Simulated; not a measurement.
# Os3N4: what a guessed cell relaxes into

The task: take a trial cell of Os3N4 to zero force and stress.

Program: an electronic-structure code. Level of theory: DFT PBE, scalar-relativistic, plane waves, PAW. These are calculated values, not measurements.

### 1 The starting structure

The structure is cubic, space group Pm-3m (No. 221). Conventional cell: a = 4.111 Å, b = 4.111 Å, c = 4.111 Å, α = 90.00°, β = 90.00°, γ = 90.00°. Os (site symmetry 4/mmm) has 6 N at 2.06 Å as nearest neighbours. N (site symmetry m-3m) has 6 Os at 2.06 Å as nearest neighbours. N (site symmetry 4/mmm) has 4 Os at 2.06 Å as nearest neighbours.

Structure file:

```
Os N
1.0
     4.11073    0.00000    0.00000
     0.00000    4.11073    0.00000
     0.00000    0.00000    4.11073
Os N
3 4
Direct
  0.50000 0.50000 0.00000
  0.00000 0.50000 0.50000
  0.50000 0.00000 0.50000
  0.50000 0.50000 0.50000
  0.50000 0.00000 0.00000
  0.00000 0.50000 0.00000
  0.00000 0.00000 0.50000
```

The cell is invented: species swapped into a database cell of W3N4 (Pm-3m, No. 221), with Os on the W sites. Lengths come from tabulated atomic sizes and are only a guess.

### 2 A first look at the guess

Input file input.yaml:

```yaml
crystal:
  lattice:
    - [4.11072898, 0.0, 0.0]
    - [0.0, 4.11072898, 0.0]
    - [0.0, 0.0, 4.11072898]
  atoms:
    - { symbol: Os, position: [0.5, 0.5, 0.0], spin: 1.0 }
    - { symbol: Os, position: [0.0, 0.5, 0.5], spin: -1.0 }
    - { symbol: Os, position: [0.5, 0.0, 0.5], spin: 1.0 }
    - { symbol: "N", position: [0.5, 0.5, 0.5] }
    - { symbol: "N", position: [0.5, 0.0, 0.0] }
    - { symbol: "N", position: [0.0, 0.5, 0.0] }
    - { symbol: "N", position: [0.0, 0.0, 0.5] }
basis:
  ecutwfc: 420
kpoints:
  mp_grid: { grid: [4, 4, 4] }
hamiltonian:
  xc: pbe
scf:
  occupations: { method: gaussian, width: 0.1 }
  lower_state_search: "off"
output:
  forces: true
  stress: true
  eigenvalues: true
  populations: true
magnetization:
  spin_polarized: true
```

Started as:

```bash
$ dft run input.yaml --threads 1 --pin off --max-ram 2048MiB --backend cpu --events-out ev --progress --plain --runs-dir out
```

Output, shortened:

```text
Warning: RAYON_NUM_THREADS=1 ignored (pool sized by the plan → 1); use --threads N
[...]
Pseudopotentials: kind: paw
Pseudopotential: Os, paw, valence charge 16, recommended cutoff 420 eV (normal), Os.paw
Pseudopotential: N, paw, valence charge 5, recommended cutoff 420 eV (normal), N.paw
Functional definition: PBE
[...]
Crystal: 7 atoms, lattice volume = 69.463 Å³
Basis set: ecut = 420 eV, 1357 PW (Γ), exchange–correlation on 60×60×60 points (8 copies of the dense FFT grid, shifted against one another)
Bands: 43, of which v1, the nominal top of the filled ones, is band 34 counted from 1 (33 counted from 0)
Symmetry: 16 space group operations
Space group: P4/mmm (ITA 123), of the structure as read, at distance tolerance 4.1e-5 Å
Magnetic group: BNS 123.339 (UNI 999), of the structure as read, at distance tolerance 4.1e-5 Å
k-points: 18 of 64
[...]
WARN: the starting moments were not kept: the SCF closed with an absolute magnetisation of 2.2e-5 μB, where they sum to 3 μB in size (3 sites). That is at most 0.1 of that sum. Measured as dr2_m measures the in/out step, that magnetisation stands 7.9e-11 eV from none, at or under the [...]
  atom   2  Os    -0.00000000     0.00000000     0.00000000
  atom   3  Os     0.00000000    -0.00000000     0.00000000
  atom   4  N      0.00000000    -0.00000000     0.00000000
  atom   5  N      0.00000000    -0.00000000     0.00000000
  atom   6  N     -0.00000000    -0.00000000     0.00000000
  atom   7  N     -0.00000000     0.00000000     0.00000000
[...]
--- Stress (GPa, compression-positive) ---
       23.027438      -0.000000       0.000000
       -0.000000      23.027459       0.000000
        0.000000       0.000000      23.027459
  P = ⅓ Tr σ = 23.0275 GPa (230.275 kbar)
--- Band table (eV; the first three rows and the last of 36) ---
[...]
--- Löwdin populations: 7 sites ---
  site symbol       q [e]    m [muB]
     0     Os     14.9194    -0.0000
     1     Os     14.9194     0.0000
     2     Os     14.9194    -0.0000
     3      N      5.7346     0.0000
     4      N      5.7358    -0.0000
     5      N      5.7358    -0.0000
     6      N      5.7358    -0.0000
  spilling = 0.004411 (of n_electrons = 68.000000)
```

Wall time 15 s (1 thread of Arm Neoverse V1, shared host); peak memory 0.37 GiB.

By site:

```
atom  Löwdin electrons
 Os1             14.92
 Os2             14.92
 Os3             14.92
  N4              5.73
  N5              5.74
  N6              5.74
  N7              5.74
```

The Löwdin counts miss 0.30 of the 68 electrons, which the atomic orbitals do not span, so they are no charges.

The probe gives pressure 23.0 GPa, largest force 0.00 eV/Å, gap on this mesh none (metal). A guess like this is first relaxed loosely on the coarse mesh.

### 3 A loose first relaxation

input.yaml: that of step 2 with these lines changed.

```diff
@@ -29 +29,6 @@
   spin_polarized: true
+relax:
+  adjacent_minimum: "off"
+  f_tol: 0.04
+  max_steps: 70
+  cell: { stress_tol: 0.4 }
```

Started as:

```bash
$ dft run input.yaml --threads 1 --pin off --max-ram 2048MiB --backend cpu --events-out ev --progress --plain --runs-dir out
```

Output:

```text
Warning: RAYON_NUM_THREADS=1 ignored (pool sized by the plan → 1); use --threads N
Engine: dft, aarch64-unknown-linux-gnu
Pseudopotentials: kind: paw
Pseudopotential: Os, paw, valence charge 16, recommended cutoff 420 eV (normal), Os.paw
Pseudopotential: N, paw, valence charge 5, recommended cutoff 420 eV (normal), N.paw
Functional definition: PBE
  parameter kappa = 0.804
  parameter beta = 0.06672455060314922
  exchange = pbe_x(kappa = kappa, mu = beta*pi^2/3)
  correlation = pbe_c(beta = beta)
Crystal: 7 atoms, lattice volume = 69.463 Å³
Basis set: ecut = 420 eV, 1357 PW (Γ), exchange–correlation on 60×60×60 points (8 copies of the dense FFT grid, shifted against one another)
Bands: 43, of which v1, the nominal top of the filled ones, is band 34 counted from 1 (33 counted from 0)
Symmetry: 16 space group operations
Space group: P4/mmm (ITA 123), of the structure as read, at distance tolerance 4.1e-5 Å
Magnetic group: BNS 123.339 (UNI 999), of the structure as read, at distance tolerance 4.1e-5 Å
k-points: 18 of 64
Non-local potential: Os, projectors of the file, l = 0: 3, l = 1: 2, l = 2: 2, l = 3: 1
Non-local potential: N, projectors of the file, l = 0: 2, l = 1: 2, l = 2: 1
PAW form: soft (Blöchl's): semilocal exchange-correlation on the pseudo side does not see the compensation charge
PAW one-centre angular grid: Os, 590 points (default); XC on 64 Gauss nodes
PAW one-centre angular grid: N, 110 points (default); XC on 64 Gauss nodes
Initial density: superposition of atomic densities (chi_scale 0.1, normalization cell, long waves kept (reshape's long-wave potential 0.00 eV rms))
Starting moments: Σ|m| = 3 μB on 3 of 7 sites
Initial wavefunctions: pseudopotential atomic-orbital guess
Functional: x = pbe(κ = 0.804, μ = 0.2195149727645171), c = pbe(β = 0.06672455060314922)
SCF iter   1: F=—  HF=-35683.554106 eV  |F-HF|=—  |Δ(HF+E_count)|=         —  Δρ=8.42e-2 (↑8.42e-2 ↓7.48e-2)  dr2=1.62e1  dr2_m=7.36e-1  M=0.232 μB ∫|m|=1.140 μB  β_m=0.30  ethr=3.10e-3  ⟨swp⟩=6.2  Hψ=5559  notcnv=0  defer=3
preconditioner: auto → Kerker (q_TF=auto, 2.719 Å⁻¹)  [metal: Δε(μ)=0.054 eV  Ē_g=10.218 eV  σ=0.100 eV  W_gap=0.29  n_scr=26 (ndim 8)  ℏωp=29.6 eV  f_vac=0.004  D(μ)=3.02/eV (n_scr^D=26)]
spin=Collinear: Kerker preconditioning applied to the charge; magnetization (m = ρ↑ − ρ↓) channel mixes plain (no charge-response kernel on spin).
SCF iter   2: F=—  HF=-35680.795203 eV  |F-HF|=—  |Δ(HF+E_count)|=    2.76e0  Δρ=4.21e-2 (↑4.21e-2 ↓3.78e-2)  dr2=2.48e0  dr2_m=3.64e-1  M=0.391 μB ∫|m|=1.125 μB  β_m=0.30  ethr=3.10e-3  ⟨swp⟩=2.6  Hψ=2793  notcnv=0  defer=115
SCF iter   3: F=—  HF=-35680.442570 eV  |F-HF|=—  |Δ(HF+E_count)|=   3.53e-1  Δρ=2.57e-2 (↑2.57e-2 ↓2.52e-2)  dr2=3.39e-1  dr2_m=2.30e-1  M=0.309 μB ∫|m|=0.911 μB  β_m=0.30  ethr=3.10e-3  ⟨swp⟩=2.2  Hψ=2317  notcnv=0  defer=112
SCF iter   4: F=—  HF=-35680.472788 eV  |F-HF|=—  |Δ(HF+E_count)|=   3.02e-2  Δρ=1.80e-2 (↑1.56e-2 ↓1.80e-2)  dr2=1.43e-1  dr2_m=1.30e-1  M=0.271 μB ∫|m|=0.839 μB  β_m=0.30  ethr=4.99e-4  ⟨swp⟩=2.2  Hψ=2035  notcnv=0  defer=101
SCF iter   5: F=—  HF=-35680.487634 eV  |F-HF|=—  |Δ(HF+E_count)|=   1.48e-2  Δρ=1.27e-2 (↑1.09e-2 ↓1.27e-2)  dr2=4.69e-2  dr2_m=7.92e-2  M=0.238 μB ∫|m|=0.742 μB  β_m=0.30  ethr=2.11e-4  ⟨swp⟩=1.2  Hψ=1588  notcnv=0  defer=98
SCF iter   6: F=—  HF=-35680.498092 eV  |F-HF|=—  |Δ(HF+E_count)|=   1.05e-2  Δρ=9.86e-3 (↑9.86e-3 ↓8.53e-3)  dr2=2.32e-2  dr2_m=5.12e-2  M=0.221 μB ∫|m|=0.649 μB  β_m=0.30  ethr=6.89e-5  ⟨swp⟩=1.9  Hψ=2141  notcnv=0  defer=96
SCF iter   7: F=—  HF=-35680.505745 eV  |F-HF|=—  |Δ(HF+E_count)|=   7.65e-3  Δρ=7.29e-3 (↑7.21e-3 ↓7.29e-3)  dr2=4.80e-3  dr2_m=3.26e-2  M=0.200 μB ∫|m|=0.582 μB  β_m=0.30  ethr=3.41e-5  ⟨swp⟩=1.5  Hψ=1634  notcnv=0  defer=94
SCF iter   8: F=—  HF=-35680.511911 eV  |F-HF|=—  |Δ(HF+E_count)|=   6.17e-3  Δρ=5.99e-3 (↑5.99e-3 ↓5.68e-3)  dr2=1.81e-3  dr2_m=2.14e-2  M=0.184 μB ∫|m|=0.521 μB  β_m=0.30  ethr=7.06e-6  ⟨swp⟩=1.8  Hψ=1650  notcnv=0  defer=94
Mixer restart at iter 8: flushing history
spin-set hold released at iteration 8 (site moments contracting): the magnetisation degrees of freedom join the quasi-Newton model from the next iteration; the mixer history was flushed
SCF iter   9: F=—  HF=-35680.516060 eV  |F-HF|=—  |Δ(HF+E_count)|=   4.15e-3  Δρ=4.83e-3 (↑4.80e-3 ↓4.83e-3)  dr2=1.24e-3  dr2_m=1.46e-2  M=0.168 μB ∫|m|=0.465 μB  β_m=0.51  ethr=2.66e-6  ⟨swp⟩=1.7  Hψ=1651  notcnv=0  defer=94
SCF iter  10: F=—  HF=-35680.526401 eV  |F-HF|=—  |Δ(HF+E_count)|=   1.03e-2  Δρ=2.64e-3 (↑2.64e-3 ↓1.10e-3)  dr2=4.32e-3  dr2_m=2.12e-3  M=0.107 μB ∫|m|=0.250 μB  β_m=0.59  ethr=1.83e-6  ⟨swp⟩=2.6  Hψ=2986  notcnv=0  defer=94
SCF iter  11: F=—  HF=-35680.528303 eV  |F-HF|=—  |Δ(HF+E_count)|=   1.90e-3  Δρ=1.06e-3 (↑7.44e-4 ↓1.06e-3)  dr2=3.20e-4  dr2_m=4.90e-4  M=0.072 μB ∫|m|=0.144 μB  β_m=0.79  ethr=1.83e-6  ⟨swp⟩=2.5  Hψ=2602  notcnv=0  defer=94
SCF iter  12: F=—  HF=-35680.529241 eV  |F-HF|=—  |Δ(HF+E_count)|=   9.38e-4  Δρ=4.39e-4 (↑4.39e-4 ↓3.43e-4)  dr2=1.51e-4  dr2_m=7.11e-5  M=0.041 μB ∫|m|=0.057 μB  β_m=0.85  ethr=4.71e-7  ⟨swp⟩=2.0  Hψ=2732  notcnv=0  defer=94
SCF iter  13: F=—  HF=-35680.529389 eV  |F-HF|=—  |Δ(HF+E_count)|=   1.48e-4  Δρ=2.54e-4 (↑2.01e-4 ↓2.54e-4)  dr2=1.08e-4  dr2_m=1.08e-5  M=0.023 μB ∫|m|=0.024 μB  β_m=0.74  ethr=2.22e-7  ⟨swp⟩=2.2  Hψ=2444  notcnv=0  defer=94
SCF iter  14: F=—  HF=-35680.529384 eV  |F-HF|=—  |Δ(HF+E_count)|=   5.00e-6  Δρ=9.44e-5 (↑9.18e-5 ↓9.44e-5)  dr2=1.76e-6  dr2_m=5.17e-6  M=0.017 μB ∫|m|=0.017 μB  β_m=0.87  ethr=1.59e-7  ⟨swp⟩=2.0  Hψ=2059  notcnv=0  defer=94
SCF iter  15: F=—  HF=-35680.530711 eV  |F-HF|=—  |Δ(HF+E_count)|=   1.33e-3  Δρ=6.28e-5 (↑5.31e-5 ↓6.28e-5)  dr2=1.51e-6  dr2_m=1.80e-6  M=0.011 μB ∫|m|=0.011 μB  β_m=0.93  ethr=2.59e-9  ⟨swp⟩=2.9  Hψ=2968  notcnv=0  defer=94
SCF iter  16: F=—  HF=-35680.530714 eV  |F-HF|=—  |Δ(HF+E_count)|=   2.93e-6  Δρ=2.78e-5 (↑2.58e-5 ↓2.78e-5)  dr2=5.63e-7  dr2_m=3.46e-7  M=0.005 μB ∫|m|=0.005 μB  β_m=0.97  ethr=2.23e-9  ⟨swp⟩=2.6  Hψ=2754  notcnv=0  defer=94
SCF iter  17: F=—  HF=-35680.530715 eV  |F-HF|=—  |Δ(HF+E_count)|=   5.54e-7  Δρ=2.33e-5 (↑2.33e-5 ↓1.96e-5)  dr2=8.95e-7  dr2_m=1.05e-7  M=0.002 μB ∫|m|=0.002 μB  β_m=0.87  ethr=8.27e-10  ⟨swp⟩=2.2  Hψ=2381  notcnv=0  defer=94
iter 18 did not close the SCF: its close was put off for a magnetic moment that had not settled (scf_convergence_deferred on its scf_iter line)
SCF iter  18: F=-35680.530715 eV  HF=-35680.530715 eV  |F-HF|=3.08e-8  |Δ(HF+E_count)|=   2.11e-8  Δρ=7.78e-6 (↑7.16e-6 ↓7.78e-6)  dr2=5.46e-8  dr2_m=2.71e-8  M=0.001 μB ∫|m|=0.001 μB  β_m=0.94  ethr=1.47e-10  ⟨swp⟩=9.2  Hψ=6693  notcnv=0
iter 19 did not close the SCF: its close was put off for a magnetic moment that had not settled (scf_convergence_deferred on its scf_iter line)
SCF iter  19: F=-35680.530715 eV  HF=-35680.530715 eV  |F-HF|=1.70e-9  |Δ(HF+E_count)|=   3.65e-8  Δρ=2.80e-6 (↑2.80e-6 ↓2.32e-6)  dr2=4.36e-9  dr2_m=3.47e-9  M=0.000 μB ∫|m|=0.000 μB  β_m=0.97  ethr=8.03e-11  ⟨swp⟩=1.9  Hψ=4983  notcnv=0
iter 20 did not close the SCF: its close was put off for a magnetic moment that had not settled (scf_convergence_deferred on its scf_iter line)
SCF iter  20: F=-35680.530715 eV  HF=-35680.530715 eV  |F-HF|=2.28e-9  |Δ(HF+E_count)|=   3.48e-9  Δρ=1.55e-6 (↑1.55e-6 ↓1.12e-6)  dr2=3.03e-9  dr2_m=8.23e-10  M=0.000 μB ∫|m|=0.000 μB  β_m=0.98  ethr=6.42e-12  ⟨swp⟩=1.0  Hψ=3921  notcnv=0
iter 21 did not close the SCF: its close was put off for a magnetic moment that had not settled (scf_convergence_deferred on its scf_iter line)
SCF iter  21: F=-35680.530715 eV  HF=-35680.530715 eV  |F-HF|=3.06e-10  |Δ(HF+E_count)|=  7.49e-10  Δρ=7.77e-7 (↑4.82e-7 ↓7.77e-7)  dr2=4.68e-10  dr2_m=1.86e-10  M=0.000 μB ∫|m|=0.000 μB  β_m=0.99  ethr=4.45e-12  ⟨swp⟩=1.0  Hψ=3907  notcnv=0
SCF iter  22: F=-35680.530715 eV  HF=-35680.530715 eV  |F-HF|=2.76e-10  |Δ(HF+E_count)|=  1.96e-10  Δρ=4.32e-7 (↑4.32e-7 ↓3.46e-7)  dr2=3.38e-10  dr2_m=3.66e-11  M=0.000 μB ∫|m|=0.000 μB  ethr=1.00e-12  ⟨swp⟩=1.0  Hψ=3853  notcnv=0
WARN: the starting moments were not kept: the SCF closed with an absolute magnetisation of 2.2e-5 μB, where they sum to 3 μB in size (3 sites). That is at most 0.1 of that sum. Measured as dr2_m measures the in/out step, that magnetisation stands 7.9e-11 eV from none, at or under the dr2_threshold of 1.0e-7 eV: it is no larger than a step whose dr2_m would equal this threshold. The system may hold no moment; this SCF shows only that its start led to no more than that. To try another start: raise the starting moments (crystal.atoms[].spin, magnetization.per_species, magnetization.initial_magnetization, or on a non-collinear deck that types none of these the spinor_matrix: blocks that start its atoms; where the total moment is fixed, keep their sum and leave initial_magnetization as it is; typed ones take the place of any that the run laid by itself, positive ones on a crystal's lanthanoids without a Hubbard term where scf.initial_density.shell_occupations: [] is typed) or, if the notice of its spin-set hold's release reads "site moments contracting" or "site moments show no strong build", lengthen the hold (scf.mixing.spin_hold: { on: { confirm: 4 } }). Each may lead to a state that holds a moment. A second SCF, from the converged charge density, with the starting moments and any scf.initial_density.shell_occupations laid on it anew, would have followed, and was not run: the deck does not ask for one (magnetization.retry_lost_moments is false, the default). To let it run, set magnetization.retry_lost_moments: true and run the deck again, where that key's refused combinations let it; where memory then withholds it, that run's warning says so.
SCF 1 converged in 22 iterations: F = -35680.530715 eV  dr2 = 3.38e-10
relax step   1: F+E_penalty+E_count = -35680.53071467 eV  Δ(F+E_penalty+E_count) = +0.000e0 eV  max|allowed force component| = 1.916e-29 eV/Å  Δτ_max = 0.0000 Å  P = +23.027 GPa  Ω = 69.463 Å³  (22 SCF iters, dr2 threshold 1.00e-7 eV, accepted)
[... 42 lines left out ...]
relax step   2: F+E_penalty+E_count = -35680.80996483 eV  Δ(F+E_penalty+E_count) = -2.793e-1 eV  max|allowed force component| = 2.840e-29 eV/Å  Δτ_max = 0.0000 Å  P = -1.227 GPa  Ω = 74.101 Å³  energy of the carried Pulay correction = -1.604e-2 eV  (20 SCF iters, dr2 threshold 7.00e-7 eV, accepted)
[... 23 lines left out ...]
relax step   3: F+E_penalty+E_count = -35680.81185597 eV  Δ(F+E_penalty+E_count) = -1.891e-3 eV  max|allowed force component| = 1.251e-29 eV/Å  Δτ_max = 0.0000 Å  P = -0.125 GPa  Ω = 73.851 Å³  energy of the carried Pulay correction = -1.521e-2 eV  (11 SCF iters, dr2 threshold 7.00e-7 eV, accepted)
[... 19 lines left out ...]
relax step   4: F+E_penalty+E_count = -35680.83182311 eV  Δ(F+E_penalty+E_count) = -1.997e-2 eV  max|allowed force component| = 1.938e-29 eV/Å  Δτ_max = 0.0000 Å  P = +0.247 GPa  Ω = 73.851 Å³  stress off target by 2.47e-1 GPa  SCF on the basis re-selected at this cell (its energy is not comparable with the rows above)  (10 SCF iters)
basis re-selected at this cell: Δ(F+E_penalty+E_count) = -1.997e-2 eV, ΔP = +0.372 GPa vs the last step (what re-selecting the basis moved, of the pressure what is left beyond the Pulay correction that the steps carried, after the strain that the cell walked since its last selection, with what the two solves' SCF thresholds leave and, on support functions, any second-order correction that the steps lacked; it is no measure of the basis error at this ecutwfc). This SCF's stress stands 2.47e-1 GPa from its target on what of the cell is left free (relax.cell.stress_tol is 4.00e-1 GPa) and its largest allowed force component is 1.94e-29 eV/Å (relax.f_tol is 4.00e-2 eV/Å): within both
SCF converged after 10 iterations
Magnetization: 0.0003 μB (34.0002 up, 33.9998 down)
Absolute magnetization: 0.0003 μB (∫|ρ↑−ρ↓|, with the PAW one-centre terms)
Spin contamination: 0.0000 ħ² per cell (⟨S²⟩ above its minimum at these occupations)
Per-site moments (μB) at R_I (Å): [(4.590502523427237e-5, 0.8653263242887899), (4.5591015346787444e-5, 0.8653263242887899), (4.590502523409634e-5, 0.8653263242887899), (6.803045840876262e-7, 0.8653263242887899), (4.016889621956718e-5, 0.8653263385864459), (4.038572558282834e-5, 0.8653263242887899), (4.03857255826347e-5, 0.8653263242887899)]
Free energy (F): -35680.831823 eV
Harris-Foulkes:  -35680.831823 eV  (|F-HF|=3.13e-10)
Internal energy: -35680.792234 eV  (E = F + TS)
E sigma→0 (E₀):  -35680.812029 eV
Entropy (-TS):   -0.039589 eV (-5.656 meV/atom)
Fermi energy:    18.671213 eV
--- Per-component energies (eV) ---
  E_band       = -395.646365
  E_kinetic    = 2210.825677
  E_local      = -4130.444556  (includes V_loc(G=0)·N_el)
  E_nonlocal   = 175.502249
  E_hartree    = 1601.604982
  E_xc         = -1035.428412
  E_vxc        = -1151.134592  (∫ρ·V_xc dr)
  E_paw        = -27543.564721  (= ΣΔE_a)
  E_vpaw       = -703.604526  (= ΣTr[D̂ρ^β])
  E_aug_tail   = -0.000001  (compensation charges beyond the density's cutoff)
  E_ewald      = -6959.287451
  E_smearing   = -0.039589  (= −TS)
  E_closure    = -0.000000  (closes the sum)
  Σ components = -35680.831823   (vs F -35680.831823, Δ=0.00e0)
--- Forces (eV/Å), atoms counted from 1 ---
  atom   1  Os    -0.00000000     0.00000000     0.00000000
  atom   2  Os     0.00000000    -0.00000000     0.00000000
  atom   3  Os     0.00000000     0.00000000     0.00000000
  atom   4  N      0.00000000     0.00000000     0.00000000
  atom   5  N      0.00000000    -0.00000000     0.00000000
  atom   6  N      0.00000000    -0.00000000     0.00000000
  atom   7  N      0.00000000     0.00000000     0.00000000
  max |Σ_I F_I| component: 1.34e-29 eV/Å
--- Stress (GPa, compression-positive) ---
        0.247293       0.000000       0.000000
        0.000000       0.247302       0.000000
        0.000000       0.000000       0.247302
  P = ⅓ Tr σ = 0.2473 GPa (2.473 kbar)
--- Band table (eV; the first three rows and the last of 36) ---
  k-point 0 ↑: bands = ["-68.7073", "-68.6776", "-68.6776", "-28.3433", "-28.3433", "-28.3433", "-28.1174", "-28.1174", "-28.1174", "-28.0340", "-28.0340", "-28.0340", "-0.2006", "1.8244", "2.8099", "2.8099", "12.2266", "12.2266", "12.2266", "12.8494", "12.8494", "12.8494", "14.9177", "14.9177", "14.9177", "15.3125", "15.3125", "15.3125", "16.4733", "16.4733", "16.4733", "16.7740", "16.7740", "16.9840", "16.9840", "16.9840", "17.9640", "19.1095", "19.1095", "19.1095", "20.2735", "20.2735", "21.4341"]
[... 3 lines left out ...]
--- Relaxed structure (3 steps of the walk, 3 accepted, 1 SCFs on fresh bases) ---
  F+E_penalty+E_count = -35680.83182311 eV   max|allowed force component| = 1.938e-29 eV/Å   (the final SCF, on the basis selected at the relaxed cell)
  cell:  # Å, volume = 73.8513 Å³
    - [4.195521572309284, 7.703719777548943e-33, 0.0]
    - [7.703719777548943e-33, 4.195521641631252, 3.851859888774472e-34]
    - [0.0, 3.851859888774472e-34, 4.195521641631252]
  atoms:
    - { symbol: Os, position: [0.5, 0.5, 0.0] }
    - { symbol: Os, position: [3.3510660712938514e-41, 0.5, 0.5] }
    - { symbol: Os, position: [0.5, 1.6571141202571613e-49, 0.5] }
    - { symbol: N, position: [0.5, 0.5, 0.5] }
    - { symbol: N, position: [0.5, 1.7105694144590052e-49, 1.6472184286297693e-83] }
    - { symbol: N, position: [-1.117022012360821e-41, 0.5, 0.0] }
    - { symbol: N, position: [-2.2340440492379825e-41, 0.0, 0.5] }
--- Löwdin populations: 7 sites ---
  site symbol       q [e]    m [muB]
     0     Os     14.9217     0.0001
     1     Os     14.9217     0.0001
     2     Os     14.9217     0.0001
     3      N      5.7480     0.0000
     4      N      5.7322     0.0000
     5      N      5.7322     0.0001
     6      N      5.7322     0.0001
  spilling = 0.004267 (of n_electrons = 68.000000)
```

Run time: 53 s. Hardware: 1 thread of Arm Neoverse V1, shared host; peak memory 0.38 GiB.

Step by step:

| step | energy from step 1 (eV/cell) | largest force component (eV/Å) | pressure (GPa) | volume (Å³) |
| --- | --- | --- | --- | --- |
| 1 | 0.0000 | 0.0000 | 23.03 | 69.46 |
| 2 | -0.2792 | 0.0000 | -1.23 | 74.10 |
| 3 | -0.2811 | 0.0000 | -0.12 | 73.85 |
| 4 | -0.3011 | 0.0000 | 0.25 | 73.85 |

Step 1 is the start. Step 4 repeats the geometry before it on a plane-wave basis chosen anew for that cell, so its energy need not be comparable with the rows above.

|  | before | after | change |
| --- | --- | --- | --- |
| a (Å) | 4.111 | 4.196 | +2.1 % |
| b (Å) | 4.111 | 4.196 | +2.1 % |
| c (Å) | 4.111 | 4.196 | +2.1 % |
| volume (Å³/atom) | 9.92 | 10.55 | +6.3 % |
| shortest distance (Å) | 2.055 | 2.098 | +2.1 % |
| space group (0.01 Å) | Pm-3m | Pm-3m | same |

Site by site:

```
atom  Löwdin electrons
 Os1             14.92
 Os2             14.92
 Os3             14.92
  N4              5.75
  N5              5.73
  N6              5.73
  N7              5.73
```

The Löwdin counts miss 0.29 of the 68 electrons, which the atomic orbitals do not span, so they are no charges.

[end of part 1 of 2]
